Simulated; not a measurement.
# BMoW3: what a guessed cell relaxes into, part 2 of 2

Aim: relax a trial structure of BMoW3 and see where it ends.

DFT PBE, scalar-relativistic, plane waves, PAW.

### 4 Spin check on a coarse mesh

input.yaml

```yaml
crystal:
  lattice:
    - [4.6950353176, 0.0, 0.0]
    - [0.0, 4.6950353176, 0.0]
    - [0.0, 0.0, 4.6950353176]
  atoms:
    - { symbol: B, position: [0.0, 0.0, 0.0] }
    - { symbol: Mo, position: [0.5, 0.5, 0.5], spin: 1.0 }
    - { symbol: W, position: [0.0, 0.5, 0.5] }
    - { symbol: W, position: [0.5, 0.0, 0.5] }
    - { symbol: W, position: [0.5, 0.5, 0.0] }
basis:
  ecutwfc: 420
kpoints:
  mp_grid: { grid: [4, 4, 4] }
hamiltonian:
  xc: pbe
scf:
  occupations: { method: gaussian, width: 0.1 }
  lower_state_search: "off"
output:
  forces: true
  stress: true
  eigenvalues: true
  populations: true
magnetization:
  spin_polarized: true
```

Started as:

```bash
dft run input.yaml --threads 1 --pin off --max-ram 2560MiB --backend cpu --events-out ev --progress --plain --runs-dir out
```

Log, cut to the lines that bear on the results:

```text
[...]
SCF converged after 17 iterations
Magnetization: 0.0000 μB (29.5000 up, 29.5000 down)
Absolute magnetization: 0.0000 μB (∫|ρ↑−ρ↓|, with the PAW one-centre terms)
Spin contamination: 0.0000 ħ² per cell (⟨S²⟩ above its minimum at these occupations)
Per-site moments (μB) at R_I (Å): [(1.3417960220052554e-6, 1.3694551657814347), (-8.011370396329771e-7, 0.968351034255), (5.098085221789803e-6, 0.968351034255), (5.098085221870906e-6, 0.968351034255), (5.0980852217049466e-6, 0.968351034255)]
Free energy (F): -36251.365923 eV
[...]
E sigma→0 (E₀):  -36251.350197 eV
Entropy (-TS):   -0.031453 eV (-6.291 meV/atom)
Fermi energy:    13.088004 eV
[...]
--- Forces (eV/Å), atoms counted from 1 ---
  atom   1  B     -0.00000000     0.00000000     0.00000000
  atom   2  Mo     0.00000000     0.00000000     0.00000000
  atom   3  W      0.00000000     0.00000000    -0.00000000
  atom   4  W      0.00000000    -0.00000000     0.00000000
  atom   5  W      0.00000000    -0.00000000     0.00000000
[...]
--- Stress (GPa, compression-positive) ---
        0.081895      -0.000000       0.000000
        0.000000       0.081895       0.000000
        0.000000      -0.000000       0.081895
  P = ⅓ Tr σ = 0.0819 GPa (0.819 kbar)
--- Band table (eV; the first three rows and the last of 20) ---
[...]
--- Löwdin populations: 5 sites ---
  site symbol       q [e]    m [muB]
     0      B      3.6317     0.0000
     1     Mo     14.3627    -0.0000
     2      W     13.5626     0.0000
     3      W     13.5626     0.0000
     4      W     13.5626     0.0000
  spilling = 0.005387 (of n_electrons = 59.000000)
```

Wall time 19 s (1 thread of Intel Xeon at 2.50GHz (Skylake/Cascade Lake), shared host); peak memory 0.42 GiB.

By site:

```tsv
atom	Löwdin electrons
B1	3.63
Mo2	14.36
W3	13.56
W4	13.56
W5	13.56
```

The Löwdin counts miss 0.32 of the 59 electrons, which the atomic orbitals do not span, so they are no charges.

The same cell is solved with trial moments on Mo. The largest site moment that stays is 0.00 μB and the cell's total 0.00 μB. The workflow keeps spin only above 0.25 μB on a site, so the next run goes without spin.

### 5 Relaxation on the finer mesh

The end of the coarse run is made exact in the group found at a tolerance of 0.06 Å and reduced to its primitive cell.

input.yaml

```yaml
crystal:
  lattice:
    - [4.6950353176, 0.0, 0.0]
    - [0.0, 4.6950353176, 0.0]
    - [0.0, 0.0, 4.6950353176]
  atoms:
    - { symbol: B, position: [0.0, 0.0, 0.0] }
    - { symbol: Mo, position: [0.5, 0.5, 0.5] }
    - { symbol: W, position: [0.0, 0.5, 0.5] }
    - { symbol: W, position: [0.5, 0.0, 0.5] }
    - { symbol: W, position: [0.5, 0.5, 0.0] }
basis:
  ecutwfc: 420
kpoints:
  mp_grid: { grid: [8, 8, 8] }
hamiltonian:
  xc: pbe
scf:
  occupations: { method: gaussian, width: 0.1 }
output:
  forces: true
  stress: true
  eigenvalues: true
  write_density: true
  write_potential: true
  elf: true
  volumetric_format: npy
relax:
  adjacent_minimum: "off"
  f_tol: 0.01
  max_steps: 80
  cell: { stress_tol: 0.05 }
```

Started as:

```bash
dft run input.yaml --threads 1 --pin off --max-ram 2560MiB --backend cpu --events-out ev --progress --plain --runs-dir out
```

Log, cut to the lines that bear on the results:

```text
Warning: RAYON_NUM_THREADS=1 ignored (pool sized by the plan → 1); use --threads N
[...]
[... 5 set-up lines as earlier in the session ...]
[...]
Crystal: 5 atoms, lattice volume = 103.494 Å³
Basis set: ecut = 420 eV, 2007 PW (Γ), exchange–correlation on 64×64×64 points (8 copies of the dense FFT grid, shifted against one another)
Bands: 36, of which v1, the nominal top of the filled ones, is band 30 counted from 1 (29 counted from 0)
[... 1 set-up line as earlier in the session ...]
Space group: Pm-3m (ITA 221), of the structure as read, at distance tolerance 4.7e-5 Å
k-points: 35 of 512
[...]
--- Stress (GPa, compression-positive) ---
       -0.005497      -0.000000      -0.000000
       -0.000000      -0.005497      -0.000000
       -0.000000      -0.000000      -0.005497
  P = ⅓ Tr σ = -0.0055 GPa (-0.055 kbar)
--- Band table (eV; the first three rows and the last of 35) ---
[...]
--- Relaxed structure (3 steps of the walk, 3 accepted, 1 SCFs on fresh bases) ---
  F+E_penalty+E_count = -36251.55618258 eV   max|allowed force component| = 1.600e-29 eV/Å   (the final SCF, on the basis selected at the relaxed cell)
  cell:  # Å, volume = 102.8115 Å³
    - [4.684687170428248, 1.4444474582904269e-34, 1.9259299443872356e-34]
    - [4.012354050806741e-34, 4.684687170428248, 0.0]
    - [1.9259299443872356e-34, 0.0, 4.684687170428248]
  atoms:
    - { symbol: B, position: [8.545950730839575e-37, -9.614194577205838e-38, 1.2818926096764575e-37] }
    - { symbol: Mo, position: [0.5, 0.5, 0.5] }
    - { symbol: W, position: [6.409463048957402e-37, 0.5, 0.5] }
    - { symbol: W, position: [0.5, -5.234394822821698e-37, 0.5] }
    - { symbol: W, position: [0.5, 0.5, -3.5252046767501592e-37] }
```

Wall time 69 s (1 thread of Intel Xeon at 2.50GHz (Skylake/Cascade Lake), shared host); peak memory 0.45 GiB.

Relaxation path:

| step | E - E(step 1) (eV/cell) | largest force component (eV/Å) | pressure (GPa) | volume (Å³) |
| --- | --- | --- | --- | --- |
| 1 | 0.0000 | 0.0000 | -0.85 | 103.49 |
| 2 | -0.0015 | 0.0000 | 0.51 | 102.40 |
| 3 | -0.0020 | 0.0000 | -0.01 | 102.81 |
| 4 | -0.0018 | 0.0000 | -0.01 | 102.81 |

Step 1 is the start. Step 4 repeats the geometry before it on a plane-wave basis chosen anew for that cell, so its energy need not be comparable with the rows above.

|  | before | after | change |
| --- | --- | --- | --- |
| a (Å) | 4.695 | 4.685 | -0.2 % |
| b (Å) | 4.695 | 4.685 | -0.2 % |
| c (Å) | 4.695 | 4.685 | -0.2 % |
| volume (Å³/atom) | 20.70 | 20.56 | -0.7 % |
| shortest distance (Å) | 2.348 | 2.342 | -0.2 % |
| space group (0.01 Å) | Pm-3m | Pm-3m | same |

The run keeps the 48 symmetry operations of the start, so it could not have lowered the symmetry.

Density in a lattice plane of the grid's cell (edges 4.68 and 4.68 Å, at 0.500 of the third edge), which holds Mo and W.

Ten even steps from '0' (0.06 e/Å³) to '9' (6.64 e/Å³):
```
000000002577777520000000
000000001356765310000000
000000000123432100000000
000000000011111000000000
000000000001110000000000
110000000011111000000001
432100000123432100000123
765310001357875310001356
777521012589998521012577
568631113699999631113686
777521012589998521012577
765310001357875310001356
432100000123432100000123
110000000011111000000001
000000000001110000000000
000000000011111000000000
000000000123432100000000
000000001356765310000000
000000002577777520000000
000000002686568620000000
```
Columns run along the first of these edges and rows up along the second, over one cell in 24 and 20 even steps from the bottom left corner. Atoms in the plane (fractional): Mo at (0.50, 0.50), W at (0.00, 0.50), W at (0.50, 1.00).

ELF in the same plane.

Values, 12 rows by 12 columns:
```
0.20 0.25 0.31 0.23 0.47 0.71 0.54 0.71 0.47 0.23 0.31 0.25
0.24 0.31 0.46 0.39 0.27 0.45 0.57 0.45 0.27 0.39 0.46 0.31
0.22 0.23 0.39 0.52 0.39 0.31 0.31 0.31 0.39 0.52 0.39 0.23
0.64 0.47 0.27 0.39 0.25 0.43 0.61 0.43 0.25 0.39 0.27 0.47
0.57 0.71 0.45 0.31 0.43 0.72 0.69 0.72 0.43 0.31 0.45 0.71
0.00 0.54 0.57 0.31 0.61 0.69 0.26 0.69 0.61 0.31 0.57 0.54
0.57 0.71 0.45 0.31 0.43 0.72 0.69 0.72 0.43 0.31 0.45 0.71
0.64 0.47 0.27 0.39 0.25 0.43 0.61 0.43 0.25 0.39 0.27 0.47
0.22 0.23 0.39 0.52 0.39 0.31 0.31 0.31 0.39 0.52 0.39 0.23
0.24 0.31 0.46 0.39 0.27 0.45 0.57 0.45 0.27 0.39 0.46 0.31
0.20 0.25 0.31 0.23 0.47 0.71 0.54 0.71 0.47 0.23 0.31 0.25
0.16 0.20 0.24 0.22 0.64 0.57 0.00 0.57 0.64 0.22 0.24 0.20
```
Columns run along the first of these edges and rows up along the second, over one cell in 12 and 12 even steps from the bottom left corner. Atoms in the plane (fractional): Mo at (0.50, 0.50), W at (0.00, 0.50), W at (0.50, 1.00).

Both are smooth fields of the valence electrons: close to the nuclei they are not physical.

The highest ELF values outside the cores: 0.82 in the shell around B, 0.8 Å from B; 0.52 between the atoms, 1.7 Å from W.

### 6 Variant: ecutwfc left out

input.yaml

```yaml
crystal:
  lattice:
    - [4.6846871704, 0.0, 0.0]
    - [0.0, 4.6846871704, 0.0]
    - [0.0, 0.0, 4.6846871704]
  atoms:
    - { symbol: B, position: [0.0, 0.0, 0.0] }
    - { symbol: Mo, position: [0.5, 0.5, 0.5] }
    - { symbol: W, position: [0.0, 0.5, 0.5] }
    - { symbol: W, position: [0.5, 0.0, 0.5] }
    - { symbol: W, position: [0.5, 0.5, 0.0] }
kpoints:
  mp_grid: { grid: [8, 8, 8] }
hamiltonian:
  xc: pbe
scf:
  occupations: { method: gaussian, width: 0.1 }
output:
  forces: true
  eigenvalues: true
  stress: true
```

Started as:

```bash
dft run input.yaml --threads 1 --pin off --max-ram 2560MiB --backend cpu --events-out ev --progress --plain --runs-dir out
```

Log, cut to the lines that bear on the results:

```text
Warning: RAYON_NUM_THREADS=1 ignored (pool sized by the plan → 1); use --threads N
[...]
[... 5 set-up lines as earlier in the session ...]
[...]
Crystal: 5 atoms, lattice volume = 102.812 Å³
Basis set: ecut = 420 eV, 2007 PW (Γ), exchange–correlation on 64×64×64 points (8 copies of the dense FFT grid, shifted against one another)
Bands: 36, of which v1, the nominal top of the filled ones, is band 30 counted from 1 (29 counted from 0)
[... 2 set-up lines as earlier in the session ...]
k-points: 35 of 512
[...]
SCF iter   1: F=—  HF=-36251.597933 eV  |F-HF|=—  |Δ(HF+E_count)|=         —  Δρ=1.35e-2  dr2=3.23e-1  ethr=1.77e-3  ⟨swp⟩=4.1  Hψ=4943  notcnv=0
[...]
SCF iter   7: F=-36251.556183 eV  HF=-36251.556183 eV  |F-HF|=8.51e-9  |Δ(HF+E_count)|=   5.85e-8  Δρ=5.09e-6  dr2=3.13e-8  ethr=1.69e-10  ⟨swp⟩=7.1  Hψ=4555  notcnv=0
[...]
SCF converged after 7 iterations
Free energy (F): -36251.556183 eV
[...]
E sigma→0 (E₀):  -36251.542693 eV
Entropy (-TS):   -0.026980 eV (-5.396 meV/atom)
Fermi energy:    13.205117 eV
[...]
--- Forces (eV/Å), atoms counted from 1 ---
  atom   1  B     -0.00000000    -0.00000000     0.00000000
  atom   2  Mo     0.00000000    -0.00000000    -0.00000000
  atom   3  W      0.00000000    -0.00000000     0.00000000
  atom   4  W      0.00000000    -0.00000000     0.00000000
  atom   5  W      0.00000000    -0.00000000    -0.00000000
[...]
--- Stress (GPa, compression-positive) ---
       -0.005281       0.000000       0.000000
        0.000000      -0.005281       0.000000
        0.000000       0.000000      -0.005281
  P = ⅓ Tr σ = -0.0053 GPa (-0.053 kbar)
--- Band table (eV; the first three rows and the last of 35) ---
[...]
```

Wall time 14 s (1 thread of Intel Xeon at 2.50GHz (Skylake/Cascade Lake), shared host); peak memory 0.43 GiB.

```tsv
run	ending	energy change	pressure (GPa)	gap (eV)	force (eV/Å)	cycles	time
step 5	converged	0	0.0	0.00	0.00	-	69 s
variant	converged	0.0 meV/atom	0.0	0.00	0.00	7	14 s
```

The changed keys (ecutwfc) make no visible difference here (energy 0.0 meV/atom).

### 7 Summary of results

This closing draws on all 2 parts. Changes of volume or cell count from the first structure of part 1.

```
                              quantity                                                                      value
symmetry at the end (tolerance 0.05 Å)                                                space group Pm-3m (No. 221)
                     conventional cell  a = 4.685 Å, b = 4.685 Å, c = 4.685 Å, α = 90.00°, β = 90.00°, γ = 90.00°
                                volume                                                              20.56 Å³/atom
              energy over the elements                                                              +2.97 eV/atom
                       gap on the mesh                                                               none (metal)
```

What this shows: The space group Pm-3m (No. 221) is kept, and the volume per atom grows by 19.7 % from the first guess. The formation energy is positive, so the separate elements lie lower. No finished test with a distortion of lower symmetry is shown, so the end may be a saddle point. Spin-orbit coupling is left out for W. Other magnetic orders were not searched.
